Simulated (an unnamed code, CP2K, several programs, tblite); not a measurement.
Energy against volume for BeGeP2 as one 4-atom ordering (P-4m2) on the zincblende lattice, at fixed shape and fractional coordinates, computed by several methods (PBE and r2SCAN, where shown, with plane waves in the unnamed code); the cell shown is that of r2SCAN. With free coordinates or axes held, a curve is too stiff, and on another method's shape its minimum isn't the method's own volume. Space group P-4m2 (No. 115), tetragonal; a = 3.679 Å, c = 5.161 Å in the conventional setting, 17.47 Å³ an atom. Around Be lie 4 P at 2.17 Å; around P lie 2 Be at 2.17 Å and 2 Ge at 2.33 Å; around Ge lie 4 P at 2.33 Å. No spin polarisation and no zero-point or thermal motion; the cell was built from a prototype and may be hypothetical. Energies count from each curve's lowest point; fits are third-order Birch-Murnaghan.

```xyz
4
Lattice="3.6793 0.0000 0.0000 0.0000 3.6793 0.0000 0.0000 0.0000 5.1614" Properties=species:S:1:pos:R:3 pbc="T T T"
Be    0.0000    0.0000    0.0000
P     0.0000    1.8396    1.1542
Ge    1.8396    1.8396    2.5807
P     1.8396    0.0000    4.0071
```

GFN2-xTB (tblite), on the shape of the cell shown, as a cluster of 72 atoms at the zone centre:

| V (Å³/atom) | E (meV/atom) |
| --- | --- |
| 15.371 | 173.73 |
| 16.419 | 70.14 |
| 17.467 | 16.92 |
| 18.515 | 0.00 |
| 19.563 | 8.84 |

V₀ = 18.63 Å³ an atom and B₀ = 67 GPa.

PBE/DZVP (CP2K), on the shape of the cell shown:

| V (Å³/atom) | E (meV/atom) |
| --- | --- |
| 15.371 | 130.14 |
| 16.419 | 46.55 |
| 17.467 | 4.34 |
| 18.515 | 0.00 |
| 19.563 | 29.40 |

The fit gives a pressure derivative B′ of 1.1, outside the usual 2 to 7: a trait of the method or a rough curve, so no modulus is quoted.

GFN1-xTB (tblite), on the shape of the cell shown, as a cluster of 72 atoms at the zone centre:
```csv
V (Å³/atom),E (meV/atom)
15.371,124.78
16.419,32.84
17.467,0.00
18.515,9.39
19.563,49.37
```
V₀ = 17.71 Å³ an atom and B₀ = 100 GPa.

**Question.** r2SCAN, on the shape of its own relaxed cell, gives

| V (Å³/atom) | E (meV/atom) |
| --- | --- |
| 16.419 | 20.81 |
| 16.943 | 4.94 |
| 17.467 | 0.00 |
| 17.991 | 4.42 |
| 18.515 | 16.84 |

What equilibrium volume and bulk modulus follow?

**Answer.** V₀ = 17.47 Å³ an atom and B₀ = 95 GPa.

light PBE (260 eV and a coarse mesh), on the shape of the cell shown:

| V (Å³/atom) | E (meV/atom) |
| --- | --- |
| 16.070 | 66.12 |
| 16.769 | 23.39 |
| 17.467 | 0.00 |
| 18.166 | 8.44 |
| 18.865 | 21.02 |
| 19.563 | 47.77 |

The points scatter about the fit by more than 0.3 meV an atom, since at so low a cutoff the number of plane waves jumps with the volume, so no fit is quoted.

Wall-clock times, where recorded: PBE single point in the unnamed code (6 runs, 4 atoms), 0.71 to 0.96 s each on 2 threads; r2SCAN single point in the unnamed code (5 runs, 4 atoms), 5.8 to 6.1 s each on 2 threads. They ran on Arm Neoverse V1. The times give a sense of scale, and aren't a controlled comparison. The hosts were shared with other jobs. The unnamed code was a development build.
